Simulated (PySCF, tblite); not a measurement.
# C3H15Ge2NSi: geometry, infrared bands and NMR shifts

Aim: predict the infrared bands and NMR shifts of C3H15Ge2NSi (`C[CH2][Ge@@H]([CH2][GeH3])[NH][SiH3]`).

The runs use tblite 0.8.0 and PySCF 2.14.0, with density-fitted response routines of our own; the level of theory stands in each step. All values are computed, except where a source is named. Atoms are numbered from 0 throughout.

### Step 1. The starting structure

22 atoms, charge 0, multiplicity 1; geometry from: force field or distance geometry start.

Bonds of the start (Å): C0–C1 1.54, C1–Ge2 1.94, Ge2–C3 1.95, C3–Ge4 1.93, Ge2–N5 1.88, N5–Si6 1.79, C0–H7 1.11, C0–H8 1.11, C0–H9 1.10, C1–H10 1.10, C1–H11 1.11, Ge2–H12 1.56, C3–H13 1.10, C3–H14 1.12, Ge4–H15 1.55, Ge4–H16 1.55, Ge4–H17 1.56, N5–H18 1.04, Si6–H19 1.48, Si6–H20 1.47, Si6–H21 1.47.

### Step 2. Optimising the geometry with GFN2-xTB

What the job is given:

```
{"job": {"kind": "relax", "xc": "GFN2-xTB", "basis": "xTB"}, "charge": 0, "multiplicity": 1}
C      1.759400    -2.117600     0.983100
C      0.861200    -1.772400    -0.216500
Ge    -0.465000    -0.450600     0.286300
C      0.387200     1.176500     0.938100
Ge     1.438600     1.980200    -0.464800
N     -1.514200    -0.054700    -1.222900
Si    -2.904000     0.929900    -0.680200
H      1.139600    -2.487300     1.830800
H      2.318300    -1.218800     1.313200
H      2.474500    -2.902600     0.698700
H      1.485500    -1.380900    -1.037000
H      0.343800    -2.697100    -0.555400
H     -1.377600    -1.037800     1.409100
H     -0.380700     1.886300     1.285300
H      1.046200     0.923700     1.801600
H      2.559800     1.007900    -0.895700
H      2.073900     3.300400     0.051500
H      0.516700     2.285700    -1.679400
H     -1.896900    -0.958400    -1.556500
H     -3.609800     0.233100     0.414200
H     -3.829400     1.132200    -1.800300
H     -2.437400     2.241700    -0.205700
```

The run is started by

```bash
OMP_NUM_THREADS=1 python probes_run.py task.json out
```

One launch serves the whole session: the jobs run in the order shown.

Standard output:

```text
step      E/eV     max force
  0    -614.04189    1.438
  1    -614.15268    1.011
  2    -614.22310    0.508
  3    -614.25032    0.500
  4    -614.28542    0.374
  5    -614.30029    0.364
  6    -614.31940    0.375
  7    -614.33455    0.352
  8    -614.35111    0.348
  9    -614.36371    0.269
 10    -614.37315    0.275
 11    -614.38071    0.244
 12    -614.38852    0.207
 13    -614.39573    0.213
 14    -614.40180    0.168
 15    -614.40669    0.150
 16    -614.41059    0.143
 17    -614.41419    0.188
 18    -614.41747    0.181
 19    -614.42046    0.136
 20    -614.42292    0.100
 21    -614.42468    0.146
 22    -614.42639    0.169
 23    -614.42815    0.121
 24    -614.42976    0.076
 25    -614.43123    0.090
 26    -614.43268    0.140
 27    -614.43417    0.135
 28    -614.43560    0.091
 29    -614.43686    0.098
 30    -614.43791    0.091
 31    -614.43879    0.135
 32    -614.43970    0.098
 33    -614.44084    0.109
 34    -614.44157    0.104
 35    -614.44246    0.065
 36    -614.44315    0.054
 37    -614.44379    0.063
 38    -614.44457    0.087
 39    -614.44587    0.117
 40    -614.44775    0.142
 41    -614.44986    0.115
 42    -614.45166    0.080
 43    -614.45314    0.078
 44    -614.45461    0.126
 45    -614.45613    0.108
 46    -614.45711    0.264
 47    -614.45854    0.088
 48    -614.45950    0.057
 49    -614.46029    0.070
 50    -614.46097    0.055
 51    -614.46146    0.057
 52    -614.46191    0.055
 53    -614.46238    0.055
 54    -614.46284    0.061
 55    -614.46320    0.044
 56    -614.46347    0.036
 57    -614.46371    0.035
 58    -614.46398    0.041
 59    -614.46423    0.049
 60    -614.46448    0.049
 61    -614.46475    0.045
 62    -614.46513    0.052
 63    -614.46566    0.082
 64    -614.46634    0.073
 65    -614.46696    0.124
 66    -614.46770    0.059
 67    -614.46828    0.051
 68    -614.46893    0.048
 69    -614.46950    0.070
 70    -614.47035    0.084
 71    -614.47111    0.067
 72    -614.47173    0.057
 73    -614.47219    0.050
 74    -614.47254    0.079
 75    -614.47289    0.049
 76    -614.47318    0.043
 77    -614.47362    0.040
 78    -614.47395    0.048
 79    -614.47482    0.065
 80    -614.47562    0.065
 81    -614.47625    0.069
 82    -614.47656    0.057
 83    -614.47680    0.035
 84    -614.47705    0.038
 85    -614.47735    0.043
 86    -614.47771    0.063
 87    -614.47810    0.059
 88    -614.47844    0.037
 89    -614.47866    0.034
 90    -614.47881    0.045
 91    -614.47896    0.057
 92    -614.47916    0.041
 93    -614.47940    0.042
 94    -614.47962    0.029
 95    -614.47981    0.034
 96    -614.47998    0.038
 97    -614.48015    0.035
 98    -614.48029    0.033
 99    -614.48036    0.017
100    -614.48041    0.019
101    -614.48046    0.020
102    -614.48054    0.028
103    -614.48064    0.035
104    -614.48074    0.024
105    -614.48081    0.016
106    -614.48085    0.014
107    -614.48091    0.025
108    -614.48101    0.035
109    -614.48117    0.036
110    -614.48135    0.025
111    -614.48150    0.023
112    -614.48161    0.023
113    -614.48173    0.024
114    -614.48189    0.030
115    -614.48205    0.028
116    -614.48217    0.016
117    -614.48226    0.020
118    -614.48235    0.026
119    -614.48248    0.032
120    -614.48261    0.026
121    -614.48269    0.016
122    -614.48274    0.017
123    -614.48279    0.019
124    -614.48285    0.019
125    -614.48290    0.014
126    -614.48293    0.013
127    -614.48296    0.011
128    -614.48299    0.014
129    -614.48302    0.014
130    -614.48305    0.014
131    -614.48308    0.012
132    -614.48311    0.016
133    -614.48314    0.015
134    -614.48317    0.014
135    -614.48321    0.015
136    -614.48325    0.015
137    -614.48329    0.016
138    -614.48334    0.014
139    -614.48338    0.014
140    -614.48342    0.018
141    -614.48348    0.021
142    -614.48356    0.028
143    -614.48366    0.031
144    -614.48374    0.026
145    -614.48381    0.023
146    -614.48387    0.026
147    -614.48394    0.024
148    -614.48401    0.021
149    -614.48406    0.017
150    -614.48410    0.012
151    -614.48413    0.012
152    -614.48416    0.011
153    -614.48419    0.010
```

Relaxation path: (not every step is listed)

| step | energy from step 0 (eV) | largest force (eV/Å) |
| --- | --- | --- |
| 0 | 0.0000 | 1.4382 |
| 1 | -0.1108 | 1.0114 |
| 2 | -0.1812 | 0.5081 |
| 3 | -0.2084 | 0.4997 |
| 4 | -0.2435 | 0.3738 |
| 5 | -0.2584 | 0.3636 |
| 6 | -0.2775 | 0.3754 |
| 7 | -0.2927 | 0.3515 |
| 8 | -0.3092 | 0.3478 |
| 22 | -0.3845 | 0.1693 |
| 36 | -0.4013 | 0.0539 |
| 50 | -0.4191 | 0.0555 |
| 64 | -0.4244 | 0.0727 |
| 78 | -0.4321 | 0.0481 |
| 92 | -0.4373 | 0.0408 |
| 106 | -0.4390 | 0.0142 |
| 120 | -0.4407 | 0.0265 |
| 134 | -0.4413 | 0.0142 |
| 148 | -0.4421 | 0.0212 |
| 149 | -0.4422 | 0.0168 |
| 150 | -0.4422 | 0.0119 |
| 151 | -0.4422 | 0.0122 |
| 152 | -0.4423 | 0.0110 |
| 153 | -0.4423 | 0.0099 |

Distances of close pairs at the start and the end, largest changes first:

| bond | before (Å) | after (Å) | change (Å) |
| --- | --- | --- | --- |
| Ge4–H17 | 1.555 | 1.494 | -0.061 |
| N5–Si6 | 1.788 | 1.728 | -0.059 |
| Ge4–H16 | 1.553 | 1.501 | -0.052 |
| Ge2–N5 | 1.880 | 1.828 | -0.052 |
| Ge4–H15 | 1.545 | 1.498 | -0.048 |
| C1–Ge2 | 1.939 | 1.986 | +0.048 |
| Ge2–C3 | 1.949 | 1.990 | +0.041 |
| Ge2–H12 | 1.562 | 1.525 | -0.037 |

The end geometry stands in the next job.

### Step 3. Infrared spectrum with GFN2-xTB

What the job is given:

```
{"job": {"kind": "ir", "xc": "GFN2-xTB", "basis": "xTB"}, "charge": 0, "multiplicity": 1}
C      1.907913    -2.131895     0.796957
C      0.756624    -1.893936    -0.168832
Ge    -0.541602    -0.549000     0.503171
C      0.313711     1.156589     1.066749
Ge     1.421807     1.964020    -0.327291
N     -1.779139    -0.261551    -0.811075
Si    -2.987242     0.974350    -0.787150
H      1.531375    -2.455823     1.765561
H      2.478793    -1.215650     0.943321
H      2.582975    -2.897047     0.417079
H      1.147016    -1.552024    -1.130304
H      0.227945    -2.830872    -0.354168
H     -1.343263    -1.063774     1.693857
H     -0.470504     1.856167     1.354569
H      0.921175     0.969442     1.951791
H      2.580934     1.091630    -0.699324
H      1.995540     3.270840     0.137291
H      0.655040     2.234779    -1.580640
H     -1.467740    -0.521346    -1.734102
H     -3.655834     0.862086     0.508691
H     -3.859623     0.681482    -1.924460
H     -2.426311     2.330916    -0.924406
```

Standard output:

```text
mode    cm-1     km/mol
  1      33.8      0.37
  2      46.7      0.53
  3      53.6      0.28
  4      71.5      0.32
  5      81.6      0.86
  6      99.5      0.33
  7     111.0      0.08
  8     144.5      0.72
  9     171.8      2.45
 10     190.5      8.86
 11     237.4      2.76
 12     259.5      1.54
 13     357.9     89.57
 14     438.6      4.33
 15     451.0     22.13
 16     505.0     15.28
 17     544.8     18.46
 18     557.2     17.32
 19     566.0     59.06
 20     603.2     63.72
 21     639.7    340.87
 22     654.4    142.67
 23     684.5    207.74
 24     701.1     77.58
 25     735.6     39.30
 26     744.1    290.64
 27     790.4    313.17
 28     808.9    246.12
 29     811.0    327.59
 30     861.9     93.82
 31     866.0    112.50
 32     905.3    304.16
 33     961.7     11.58
 34     979.3      5.15
 35    1005.4      4.70
 36    1069.5     34.38
 37    1071.4     26.77
 38    1146.7    184.77
 39    1229.0      4.54
 40    1253.3      2.61
 41    1411.2      0.36
 42    1414.7      1.17
 43    1457.9      0.93
 44    1500.4      1.17
 45    1503.9      3.05
 46    1833.0    510.44
 47    1960.6    218.69
 48    2040.2    465.96
 49    2066.7    460.80
 50    2142.2    359.87
 51    2244.8    192.34
 52    2255.6    405.46
 53    2941.2     48.65
 54    2957.4     22.66
 55    2958.9     38.07
 56    2965.1     27.60
 57    3004.0     54.41
 58    3012.7     47.74
 59    3019.9     27.99
 60    3444.6      2.29
```

Hardware: 1 thread of Arm Neoverse V2, shared host.

The strongest bands and the atoms that carry them (share of the mass-weighted mode):

| cm⁻¹ | km/mol | atoms |
| --- | --- | --- |
| 640 | 340.9 | C3 31 % |
| 790 | 313.2 | H16 29 %, H17 29 %, H15 28 % |
| 811 | 327.6 | H19 33 %, H21 33 %, H20 23 % |
| 1833 | 510.4 | H12 98 % |
| 2040 | 466.0 | H15 52 %, H16 42 % |
| 2067 | 460.8 | H17 77 %, H15 17 % |
| 2142 | 359.9 | H21 95 % |
| 2256 | 405.5 | H19 54 %, H20 42 % |

### Step 4. Nuclear shieldings: PBE0/pcSseg-1

The job, as its differences from that of step 3:

```diff
@@ -1,2 +1,2 @@
-{"job": {"kind": "ir", "xc": "GFN2-xTB", "basis": "xTB"}, "charge": 0, "multiplicity": 1}
+{"job": {"kind": "nmr", "xc": "PBE0", "basis": "pcSseg-1"}, "charge": 0, "multiplicity": 1}
 C      1.907913    -2.131895     0.796957
```

Level: GIAO PBE0/pcSseg-1 NMR shielding, non-relativistic, gas phase.

Standard output:

```text
coarse grid: 78984 points
cycle   1  E = -4620.1350894364  dE = -1.072e+00  |g| = 1.306e+00  |ddm| = 4.268e+00
cycle   2  E = -4620.0394272649  dE =  9.566e-02  |g| = 1.407e+00  |ddm| = 1.477e+00
cycle   3  E = -4620.2778587916  dE = -2.384e-01  |g| = 1.799e-01  |ddm| = 1.004e+00
cycle   4  E = -4620.2833067101  dE = -5.448e-03  |g| = 8.360e-02  |ddm| = 1.997e-01
cycle   5  E = -4620.2845738059  dE = -1.267e-03  |g| = 1.023e-02  |ddm| = 7.303e-02
cycle   6  E = -4620.2845972617  dE = -2.346e-05  |g| = 3.616e-03  |ddm| = 1.209e-02
cycle   7  E = -4620.2846002479  dE = -2.986e-06  |g| = 7.469e-04  |ddm| = 3.719e-03
final grid: 163200 points
cycle   8  E = -4620.2845741335  dE = -2.478e-07  |g| = 9.052e-04  |ddm| = 4.596e-03
cycle   9  E = -4620.2845739531  dE =  1.803e-07  |g| = 1.250e-03  |ddm| = 2.140e-03
cycle  10  E = -4620.2845743367  dE = -3.836e-07  |g| = 8.906e-05  |ddm| = 1.197e-03
cycle  11  E = -4620.2845743383  dE = -1.623e-09  |g| = 2.826e-05  |ddm| = 1.048e-04
cycle  12  E = -4620.2845743384  dE = -1.237e-10  |g| = 7.514e-06  |ddm| = 2.440e-05
converged SCF energy = -4620.2845743384

GIAO shielding tensors (ppm)
atom      isotropic    diamagn.    paramagn.     s11        s22        s33       span
  0 C      176.740     246.946     -70.206    170.064    172.141    188.015     17.951
  1 C      174.603     252.486     -77.883    161.551    173.947    188.310     26.759
  2 Ge    1324.020    2757.804   -1433.784   1230.395   1341.623   1400.042    169.647
  3 C      194.682     257.788     -63.106    188.195    195.776    200.076     11.882
  4 Ge    1581.189    2756.583   -1175.394   1520.672   1529.281   1693.615    172.943
  5 N      266.956     329.483     -62.527    239.729    271.356    289.781     50.052
  6 Si     406.222     880.636    -474.414    362.099    383.480    473.085    110.986
  7 H       30.723      29.763       0.959     25.750     28.867     37.552     11.803
  8 H       30.634      31.386      -0.753     24.496     32.052     35.353     10.857
  9 H       30.291      27.539       2.752     24.960     26.903     39.009     14.049
 10 H       30.687      34.009      -3.323     26.741     29.694     35.624      8.884
 11 H       30.504      31.654      -1.150     24.606     29.239     37.669     13.063
 12 H       26.573      31.311      -4.738     20.061     21.384     38.274     18.213
 13 H       31.289      33.443      -2.154     25.743     28.910     39.214     13.470
 14 H       31.666      33.027      -1.361     26.114     28.677     40.209     14.095
 15 H       28.262      30.758      -2.496     20.571     24.941     39.274     18.703
 16 H       28.041      29.194      -1.153     21.018     22.041     41.064     20.046
 17 H       28.172      31.058      -2.886     20.748     24.650     39.116     18.368
 18 H       32.556      36.215      -3.659     22.906     30.488     44.273     21.367
 19 H       27.099      29.957      -2.857     23.581     25.041     32.675      9.094
 20 H       26.895      28.708      -1.813     22.808     24.475     33.403     10.595
 21 H       26.867      30.418      -3.551     21.921     26.791     31.890      9.969
```

It took 73 s on 1 thread of Arm Neoverse V2, shared host; peak memory 1.3 GiB.

Shifts follow as δ = σ(reference) − σ, with reference shieldings (ppm) from runs at the same level and on the same kind of geometry: ¹H TMS 31.72, ¹³C TMS 186.9, ²⁹Si TMS 349.2, ¹⁵N NH3 267.7, ⁷³Ge GeMe4 1331. The references are single molecules in the gas phase, so shifts against H2O, NH3, PH3, H3PO4 or CFCl3 are not on the usual liquid scales and can be off by tens of ppm. Atoms listed in one row are averaged.

| atoms | environment | σ (ppm) | δ (ppm) |
| --- | --- | --- | --- |
| C1 | sp3 CH2 bonded to Ge | 174.6 | 12.3 |
| C0 | methyl carbon | 176.7 | 10.2 |
| C3 | sp3 CH2 bonded to 2 Ge | 194.7 | -7.8 |
| H12 | hydrogen on a germanium bonded to 2 C, N | 26.57 | 5.14 |
| H19, H20, H21 | hydrogen on a silicon bonded to N | 26.95 | 4.76 |
| H15, H16, H17 | hydrogen on a germanium bonded to C | 28.16 | 3.56 |
| H11 | hydrogen on an sp3 CH2 bonded to Ge | 30.50 | 1.21 |
| H7, H8, H9 | hydrogen on a methyl carbon | 30.55 | 1.17 |
| H10 | hydrogen on an sp3 CH2 bonded to Ge | 30.69 | 1.03 |
| H13 | hydrogen on an sp3 CH2 bonded to 2 Ge | 31.29 | 0.43 |
| H14 | hydrogen on an sp3 CH2 bonded to 2 Ge | 31.67 | 0.05 |
| H18 | hydrogen on a nitrogen bonded to Ge, Si | 32.56 | -0.84 |
| Ge2 | germanium bonded to 2 C, N, H | 1324 | 7 |
| Ge4 | germanium bonded to C, 3 H | 1581 | -250 |
| N5 | nitrogen bonded to Ge, Si, H | 267.0 | 0.8 |
| Si6 | silicon bonded to N, 3 H | 406.2 | -57.1 |

The run also stored atomic charges by several schemes (e):

| atoms | Mulliken | IAO | Hirshfeld | ESP fit |
| --- | --- | --- | --- | --- |
| C0 | -0.27 | -0.41 | -0.12 | -0.24 |
| C1 | -0.53 | -0.50 | -0.15 | -0.01 |
| Ge2 | 0.82 | 0.88 | 0.41 | 0.44 |
| C3 | -0.77 | -0.77 | -0.24 | -0.38 |
| Ge4 | 0.24 | 0.48 | 0.29 | 0.32 |
| N5 | -0.89 | -0.90 | -0.34 | -0.80 |
| Si6 | 0.61 | 0.74 | 0.33 | 0.53 |

Mayer bond orders: C0–C1 1.04, C1–Ge2 0.97, Ge2–C3 0.90, C3–Ge4 0.93, Ge2–N5 0.83, N5–Si6 0.99.

### Step 5. Outcome

```
                                                              quantity                                                      value
                             strongest single infrared mode (GFN2-xTB)                                      1833 cm⁻¹, 510 km/mol
                                          zero-point energy (GFN2-xTB)                                              99.5 kcal/mol
                                ¹³C shifts against TMS (PBE0/pcSseg-1)                                       12.3, 10.2, -7.8 ppm
¹H shifts against TMS (PBE0/pcSseg-1, means over atoms taken as alike)  5.14, 4.76, 3.56, 1.21, 1.17, 1.03, 0.43, 0.05, -0.84 ppm
                             ⁷³Ge shifts against GeMe4 (PBE0/pcSseg-1)                                                7, -250 ppm
                                ¹⁵N shifts against NH3 (PBE0/pcSseg-1)                                                    0.8 ppm
                               ²⁹Si shifts against TMS (PBE0/pcSseg-1)                                                  -57.1 ppm
```

In words: Relaxing lowered the energy by 0.442 eV in 153 steps; the close pair that moved most is Ge4–H17, from 1.555 to 1.494 Å. All 60 modes are real, so the xTB geometry is a minimum. The strongest single mode, at 1833 cm⁻¹, moves mainly H12. GFN2-xTB is a fitted tight-binding method: band positions and strengths are rough. Its intensities can rank the bands wrongly. Spin-orbit coupling is left out, which matters for shieldings and couplings at and beside the heavy atoms.
